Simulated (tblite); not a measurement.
# C2F3O2 (SMILES O=[C]OC(F)(F)F), step by step

Wanted: a structure relaxation (GFN1-xTB), then the harmonic vibrations, then the charge distribution, then molecular dynamics (GFN1-xTB) of C2F3O2. 

The calculation is run with tblite 0.8.0.

4 further runs of the same task are left out: 4 set aside as unsound or not needed.

### Step 1. The molecule

C2F3O2: 7 atoms, total charge 0, spin state doublet. As SMILES, `O=[C]OC(F)(F)F`. The shape comes from a force field and isn't a relaxed structure. This is one conformer, not always the lowest. The run starts from this shape.

Bond lengths: O1–C2 1.222 Å, C2–O3 1.345 Å, O3–C4 1.461 Å, C4–F5 1.380 Å, C4–F6 1.374 Å, C4–F7 1.302 Å. Angles: O1–C2–O3 178.1°, C2–O3–C4 104.4°, O3–C4–F5 103.8°, O3–C4–F6 108.0°, O3–C4–F7 114.2°, F5–C4–F6 106.3°, F5–C4–F7 111.2°, F6–C4–F7 112.7°.

### Step 2. A geometry optimisation at GFN1-xTB (run 1)

The input, input.sdf:

```

     RDKit          3D

  7  6  0  0  0  0  0  0  0  0999 V2000
    0.2863   -1.8188    1.6962 O   0  0  0  0  0  1  0  0  0  0  0  0
   -0.1654   -1.2565    0.7093 C   0  0  0  0  0  2  0  0  0  0  0  0
   -0.6489   -0.6730   -0.4020 O   0  0  0  0  0  0  0  0  0  0  0  0
    0.0546    0.6055   -0.4764 C   0  0  0  0  0  0  0  0  0  0  0  0
   -0.4657    1.2024   -1.6067 F   0  0  0  0  0  0  0  0  0  0  0  0
   -0.3500    1.3745    0.5880 F   0  0  0  0  0  0  0  0  0  0  0  0
    1.3503    0.4978   -0.5541 F   0  0  0  0  0  0  0  0  0  0  0  0
  2  1  1  0
  3  2  1  0
  4  3  1  0
  5  4  1  0
  6  4  1  0
  7  4  1  0
M  RAD  2   1   2   2   3
M  END
$$$$
```

The input, script.py:

```python
import json
import numpy as np
from ase.io import read
from tblite.ase import TBLite
from ase.units import kJ, mol as mol_
from ase.units import Debye
from ase.optimize import BFGSLineSearch

atoms = read("input.sdf")
start = atoms.get_positions()

atoms.calc = TBLite(
    method="GFN1-xTB",
    charge=0,
    multiplicity=2,
    accuracy=0.1,
    verbosity=0,
)
opt = BFGSLineSearch(atoms, trajectory="opt.traj", logfile="-")
done = opt.run(fmax=0.005, steps=500)
print("converged:", done, "after", opt.nsteps, "steps")
print(f"Potential energy: {atoms.get_potential_energy() / (kJ / mol_):.6f} kJ/mol")
print(f"Dipole: {np.linalg.norm(atoms.get_dipole_moment()) / Debye:.4f} D")
print("Charges:", np.round(atoms.get_charges(), 4))
print("Final positions (angstrom):")
for a in atoms:
    print(f"{a.symbol:<2} {a.x:12.6f} {a.y:12.6f} {a.z:12.6f}")
print(f"largest displacement {np.linalg.norm(atoms.positions - start, axis=1).max():.4f} angstrom")
json.dump(dict(energy=atoms.get_potential_energy(), forces=atoms.get_forces().tolist(), dipole=atoms.get_dipole_moment().tolist(), charges=atoms.get_charges().tolist(),
               symbols=atoms.get_chemical_symbols(), start=start.tolist(), final=atoms.positions.tolist(), success=bool(done)), open("results.json", "w"))
```

Command:

```bash
$ python script.py
```

Log:

```text
Step[ FC]     Time          Energy          fmax
BFGSLineSearch:    0[  0] hh:mm:ss     -786.885451       4.6661
BFGSLineSearch:    1[  2] hh:mm:ss     -787.383166       2.8850
BFGSLineSearch:    2[  4] hh:mm:ss     -787.461488       3.7066
BFGSLineSearch:    3[  5] hh:mm:ss     -787.850269       4.9142
BFGSLineSearch:    4[  7] hh:mm:ss     -787.976831       5.9683
BFGSLineSearch:    5[  8] hh:mm:ss     -788.234721       2.7054
BFGSLineSearch:    6[ 10] hh:mm:ss     -788.388242       1.8243
BFGSLineSearch:    7[ 12] hh:mm:ss     -788.446842       0.7943
BFGSLineSearch:    8[ 14] hh:mm:ss     -788.475013       0.5689
BFGSLineSearch:    9[ 16] hh:mm:ss     -788.486145       0.6225
BFGSLineSearch:   10[ 17] hh:mm:ss     -788.495266       0.6012
BFGSLineSearch:   11[ 19] hh:mm:ss     -788.528758       0.7594
BFGSLineSearch:   12[ 21] hh:mm:ss     -788.559140       0.5647
BFGSLineSearch:   13[ 23] hh:mm:ss     -788.566173       0.5278
BFGSLineSearch:   14[ 24] hh:mm:ss     -788.568540       0.1770
BFGSLineSearch:   15[ 25] hh:mm:ss     -788.569226       0.0269
BFGSLineSearch:   16[ 26] hh:mm:ss     -788.569247       0.0059
BFGSLineSearch:   17[ 27] hh:mm:ss     -788.569250       0.0032
converged: True after 17 steps
Potential energy: -76085.366579 kJ/mol
Dipole: 1.6745 D
Charges: [-0.3866  0.5476 -0.3665  0.8283 -0.2051 -0.2092 -0.2086]
Final positions (angstrom):
O      0.317269    -1.503838     1.507093
C     -0.397997    -1.531194     0.564191
O     -0.613504    -0.638369    -0.385633
C      0.036608     0.597970    -0.415881
F     -0.360146     1.238667    -1.500494
F     -0.270075     1.322337     0.647282
F      1.349046     0.446326    -0.462258
largest displacement 0.3881 angstrom
```

Wall time 0.73 s (1 thread of Intel Xeon 6975P-C (Granite Rapids), shared host).

The path in brief:

```csv
step,energy from the first frame kept (eV),largest force (eV/Å)
0,0.0000,4.6661
1,-0.4977,2.8850
2,-0.5760,3.7066
3,-0.9648,4.9142
4,-1.0914,5.9683
5,-1.3493,2.7054
6,-1.5028,1.8243
7,-1.5614,0.7943
8,-1.5896,0.5689
9,-1.6007,0.6225
10,-1.6098,0.6012
11,-1.6433,0.7594
12,-1.6737,0.5647
13,-1.6807,0.5278
14,-1.6831,0.1770
15,-1.6838,0.0269
16,-1.6838,0.0059
17,-1.6838,0.0032
```

After the run. Bond lengths: O1–C2 1.184 Å, C2–O3 1.321 Å, O3–C4 1.397 Å, C4–F5 1.321 Å, C4–F6 1.323 Å, C4–F7 1.322 Å. Angles: O1–C2–O3 131.0°, C2–O3–C4 122.5°, O3–C4–F5 107.9°, O3–C4–F6 111.1°, O3–C4–F7 111.2°, F5–C4–F6 109.0°, F5–C4–F7 109.0°, F6–C4–F7 108.7°.

### Step 3. The harmonic vibrations at GFN1-xTB (run 2)

The input, start.xyz:

```xyz
7

O      0.317269    -1.503838     1.507093
C     -0.397997    -1.531194     0.564191
O     -0.613504    -0.638369    -0.385633
C      0.036608     0.597970    -0.415881
F     -0.360146     1.238667    -1.500494
F     -0.270075     1.322337     0.647282
F      1.349046     0.446326    -0.462258
```

The input, calc.py:

```python
# GFN1-xTB harmonic vibrations with ASE
import json
import numpy as np
from ase.io import read
from tblite.ase import TBLite
from ase.units import Hartree
from ase.units import Debye
from ase.vibrations import Vibrations
from ase.thermochemistry import IdealGasThermo

mol = read("start.xyz")
start = mol.get_positions()

mol.calc = TBLite(
    method="GFN1-xTB",
    charge=0,
    multiplicity=2,
    accuracy=0.01,
    verbosity=0,
)
print(f"E: {mol.get_potential_energy() / Hartree:.6f} Eh")
print(f"Dipole: {np.linalg.norm(mol.get_dipole_moment()) / Debye:.4f} D")
print("Charges:", np.round(mol.get_charges(), 4))
vib = Vibrations(mol, delta=0.005, nfree=2)
vib.run()
vib.summary()
nvib = 3 * len(mol) - 6
keep = np.sort(np.argsort(np.abs(vib.get_energies()))[-nvib:])  # drop translations and rotations, keep imaginary modes
hnu = vib.get_energies()[keep]
thermo = IdealGasThermo(vib_energies=hnu, potentialenergy=mol.get_potential_energy(), atoms=mol, geometry="nonlinear",
                        symmetrynumber=1, spin=0.5, ignore_imag_modes=True)
G = thermo.get_gibbs_energy(temperature=273.15, pressure=101325.0)
H, S = thermo.get_enthalpy(273.15, verbose=False), thermo.get_entropy(273.15, 101325.0, verbose=False)
json.dump(dict(energy=mol.get_potential_energy(), forces=mol.get_forces().tolist(), dipole=mol.get_dipole_moment().tolist(), charges=mol.get_charges().tolist(),
               symbols=mol.get_chemical_symbols(), start=start.tolist(), final=mol.positions.tolist(), hnu=[[e.real, e.imag] for e in hnu], G=G, H=H, S=S, zpe=thermo.get_ZPE_correction()), open("results.json", "w"))
```

Command:

```bash
$ python calc.py
```

Log:

```text
E: -28.979386 Eh
Dipole: 1.6745 D
Charges: [-0.3866  0.5476 -0.3665  0.8283 -0.2051 -0.2092 -0.2086]
---------------------
  #    meV     cm^-1
---------------------
  0    0.6i      4.9i
  1    0.4i      3.3i
  2    0.2i      1.5i
  3    0.0i      0.0i
  4    0.0       0.0
  5    0.0       0.3
  6    4.4      35.6
  7   16.5     133.5
  8   33.7     271.4
  9   43.0     346.4
 10   52.6     424.4
 11   63.7     513.4
 12   67.1     541.6
 13   72.0     580.5
 14   94.8     764.5
 15  103.2     832.4
 16  124.0    1000.1
 17  140.8    1136.0
 18  142.8    1151.5
 19  145.8    1176.1
 20  236.1    1904.5
---------------------
Zero-point energy: 0.670 eV
Enthalpy components at T = 273.15 K:
===============================
Enthalpy components at T = 273.15 K:
===============================
E_pot               -788.569 eV
E_ZPE                  0.670 eV
Cv_trans (0->T)        0.035 eV
Cv_rot (0->T)          0.035 eV
Cv_vib (0->T)          0.080 eV
-------------------------------
U                   -787.749 eV
===============================
(C_v -> C_p)           0.024 eV
-------------------------------
H                   -787.725 eV
===============================

Entropy components at T = 273.15 K and P = 101325.0 Pa:
=================================================
{"":15s}{"S":13s}     {"T*S:13s}
S_trans (1 bar)    0.0017204 eV/K        0.470 eV
S_rot              0.0011603 eV/K        0.317 eV
S_elec             0.0000597 eV/K        0.016 eV
S_vib              0.0005701 eV/K        0.156 eV
S (1 bar -> P)    -0.0000011 eV/K       -0.000 eV
-------------------------------------------------
S                  0.0035094 eV/K        0.959 eV
=================================================

Free energy components at T = 273.15 K and P = 101325.0 Pa:
=======================
    H       -787.725 eV
 -T*S         -0.959 eV
-----------------------
    G       -788.684 eV
=======================
```

Run time: 1.2 s. Hardware: 1 thread of Intel Xeon 6975P-C (Granite Rapids), shared host.

### Step 4. Energy and one-electron properties at GFN1-xTB (run 3)

The input, geom.xyz:

```xyz
7
start geometry
O      0.317269    -1.503838     1.507093
C     -0.397997    -1.531194     0.564191
O     -0.613504    -0.638369    -0.385633
C      0.036608     0.597970    -0.415881
F     -0.360146     1.238667    -1.500494
F     -0.270075     1.322337     0.647282
F      1.349046     0.446326    -0.462258
```

The input, job.py:

```python
import json
import numpy as np
from tblite.interface import Calculator
from tblite.interface import symbols_to_numbers

symbols = list(map(str, np.loadtxt("geom.xyz", skiprows=2, usecols=0, dtype=str, ndmin=1)))
numbers = np.array(symbols_to_numbers(symbols))
positions = np.loadtxt("geom.xyz", skiprows=2, usecols=(1, 2, 3), ndmin=2) / 0.52917721

def energy(solvent=None):
    calculator = Calculator("GFN1-xTB", numbers, positions, charge=0, uhf=1)
    calculator.set("verbosity", 0)
    if solvent:
        calculator.add("alpb-solvation", solvent)
    return calculator.singlepoint()

sp = energy()
solvents = ["benzaldehyde", "furane", "nitromethane", "acetone", "toluene", "ch2cl2", "hexadecane", "woctanol"]
runs = [energy(s) for s in solvents]
print(f"gas phase: E = {sp.get('energy'):.8f} Eh, dipole {np.linalg.norm(sp.get('dipole')) * 2.541746:.3f} D")
print("solvent          dG(solv)/kJ/mol   dipole/D")
for s, x in zip(solvents, runs):
    print(f"{s:<14} {(x.get('energy') - sp.get('energy')) * 2625.4996:12.4f} {np.linalg.norm(x.get('dipole')) * 2.541746:12.3f}")
out = {k: np.asarray(sp.get(k)).tolist() for k in ("energy", "gradient", "charges", "dipole", "orbital-energies", "orbital-occupations")}
out.update(symbols=symbols, positions=(positions * 0.529177210903).tolist(), state_energies=[float(x.get("energy")) for x in runs], state_dipoles=[float(np.linalg.norm(x.get("dipole"))) for x in runs])
json.dump(out, open("results.json", "w"))
```

Command:

```bash
$ python job.py
```

Log:

```text
gas phase: E = -28.97938566 Eh, dipole 1.675 D
solvent          dG(solv)/kJ/mol   dipole/D
benzaldehyde        -6.7851        1.778
furane              -4.4559        1.812
nitromethane        -0.9999        1.817
acetone             -2.5009        1.755
toluene             -6.6423        1.768
ch2cl2               0.0299        1.805
hexadecane           0.2601        1.746
woctanol            -1.2652        1.776
```

Wall time 0.16 s (1 thread of Intel Xeon 6975P-C (Granite Rapids), shared host).

Atomic charges (e):

```csv
atom,Mulliken
O1,-0.387
C2,+0.548
O3,-0.367
C4,+0.828
F5,-0.205
F6,-0.209
F7,-0.209
```

### Step 5. A short trajectory at GFN1-xTB (coupling 0.01 1/fs, Bussi dynamics, md temperature 300 K, start temperature 150 K) (run 4)

The input, input.xyz:

```xyz
7

O      0.317269    -1.503838     1.507093
C     -0.397997    -1.531194     0.564191
O     -0.613504    -0.638369    -0.385633
C      0.036608     0.597970    -0.415881
F     -0.360146     1.238667    -1.500494
F     -0.270075     1.322337     0.647282
F      1.349046     0.446326    -0.462258
```

The input, calc.py:

```python
"""GFN1-xTB molecular dynamics with ASE"""
import json
import numpy as np
from ase.io import read
from tblite.ase import TBLite
from ase.units import Hartree
from ase.units import Debye
from ase import units
from ase.md.velocitydistribution import MaxwellBoltzmannDistribution, Stationary, ZeroRotation
from ase.md.bussi import Bussi

mol = read("input.xyz")
start = mol.get_positions()

mol.calc = TBLite(method="GFN1-xTB", charge=0, multiplicity=2, verbosity=0)
MaxwellBoltzmannDistribution(mol, temperature_K=150, rng=np.random.default_rng(968))
Stationary(mol)
ZeroRotation(mol)
dyn = Bussi(mol, timestep=0.5 * units.fs, temperature_K=300, taut=100 * units.fs, rng=np.random.default_rng(968), trajectory="md.traj", logfile="-", loginterval=10)
dyn.run(400)
print(f"E: {mol.get_potential_energy() / Hartree:.6f} Eh")
print(f"Dipole: {np.linalg.norm(mol.get_dipole_moment()) / Debye:.4f} D")
print("Charges:", np.round(mol.get_charges(), 4))
print("Final positions (angstrom):")
for a in mol:
    print(f"{a.symbol:<2} {a.x:12.6f} {a.y:12.6f} {a.z:12.6f}")
json.dump(dict(energy=mol.get_potential_energy(), forces=mol.get_forces().tolist(), dipole=mol.get_dipole_moment().tolist(), charges=mol.get_charges().tolist(),
               symbols=mol.get_chemical_symbols(), start=start.tolist(), final=mol.positions.tolist()), open("results.json", "w"))
```

Command:

```bash
$ python calc.py
```

Log:

```text
Time[ps]      Etot[eV]     Epot[eV]     Ekin[eV]    T[K]
0.0000        -788.4724    -788.5692       0.0968   107.0
0.0050        -788.4405    -788.5362       0.0956   105.7
0.0100        -788.4424    -788.5230       0.0806    89.1
0.0150        -788.4602    -788.5385       0.0783    86.5
0.0200        -788.4461    -788.5180       0.0719    79.5
0.0250        -788.4517    -788.5208       0.0691    76.3
0.0300        -788.4660    -788.5426       0.0766    84.6
0.0350        -788.4597    -788.5211       0.0613    67.8
0.0400        -788.4566    -788.5170       0.0604    66.7
0.0450        -788.4381    -788.5217       0.0836    92.4
[... 27 lines of this table left out ...]
0.1850        -788.2577    -788.4084       0.1507   166.6
0.1900        -788.2624    -788.4512       0.1887   208.6
0.1950        -788.2196    -788.3961       0.1765   195.0
0.2000        -788.2130    -788.3965       0.1835   202.8
E: -28.973038 Eh
Dipole: 1.4234 D
Charges: [-0.3859  0.5493 -0.3798  0.8302 -0.1892 -0.1953 -0.2292]
Final positions (angstrom):
O     -0.624521    -1.439265     1.722637
C     -0.315461    -1.584042     0.590764
O      0.012076    -0.767024    -0.409800
C      0.162529     0.627920    -0.456286
F     -0.736388     1.114213    -1.246672
F      0.171870     1.154238     0.727884
F      1.417841     0.807321    -0.949101
```

Wall time 1.6 s (1 thread of Intel Xeon 6975P-C (Granite Rapids), shared host).

The path in brief:

```csv
step,potential energy change (eV),largest force (eV/Å),temperature (K)
0,0.0000,0.0032,107
20,0.0462,1.3899,89
40,0.0512,1.4574,80
60,0.0267,0.6309,85
80,0.0523,1.3630,67
100,0.0873,1.5637,69
120,0.0696,0.8783,131
140,0.0964,1.1649,108
160,0.1255,1.8755,85
180,0.0676,1.0711,181
200,0.0749,1.0911,227
220,0.1178,1.8302,165
240,0.0694,1.6058,203
260,0.0664,0.8031,233
280,0.1306,1.7631,137
300,0.1196,1.5511,194
320,0.1004,0.8000,209
340,0.1882,2.0240,108
360,0.1694,2.0924,180
380,0.1181,0.9062,209
400,0.1727,2.4345,203
```

### Step 6. Outcome

| quantity | value |
| --- | --- |
| run 1, GFN1-xTB: total energy at the end | -28.97939 Eh |
| run 1, GFN1-xTB: dipole moment | 1.67 D |
| run 2, GFN1-xTB: largest force on an atom | 0.003 eV/Å |
| run 2, GFN1-xTB: lowest harmonic wavenumber | 36 cm⁻¹ |
| run 2, GFN1-xTB: highest harmonic wavenumber | 1904 cm⁻¹ |
| run 2, GFN1-xTB: zero-point energy | 64.7 kJ/mol |
| run 2, GFN1-xTB: ideal-gas entropy at 273.15 K and 101325 Pa (symmetry number 1 as used) | 80.9 cal/(mol K) |
| run 3, GFN1-xTB: HOMO energy (as the program lists it) | -11.13 eV |
| run 3, GFN1-xTB: LUMO energy (as the program lists it) | -8.21 eV |
| run 4, GFN1-xTB: potential energy of the last frame | -28.97304 Eh |

What this shows: The optimisation (run 1, GFN1-xTB) took 17 steps and changed the energy by -1.684 eV. Mulliken charges (run 1, GFN1-xTB) run from -0.39 on O1 to +0.83 on C4. All 15 modes (run 2, GFN1-xTB) are real, so the shape is a minimum at this level. Mulliken charges (run 3, GFN1-xTB) run from -0.39 on O1 to +0.83 on C4. Mulliken charges (run 4, GFN1-xTB) run from -0.39 on O1 to +0.83 on C4. The run spans only 200 fs, so it is not equilibrated: the temperature averages 187 K over its second half, against 107 K at the start.
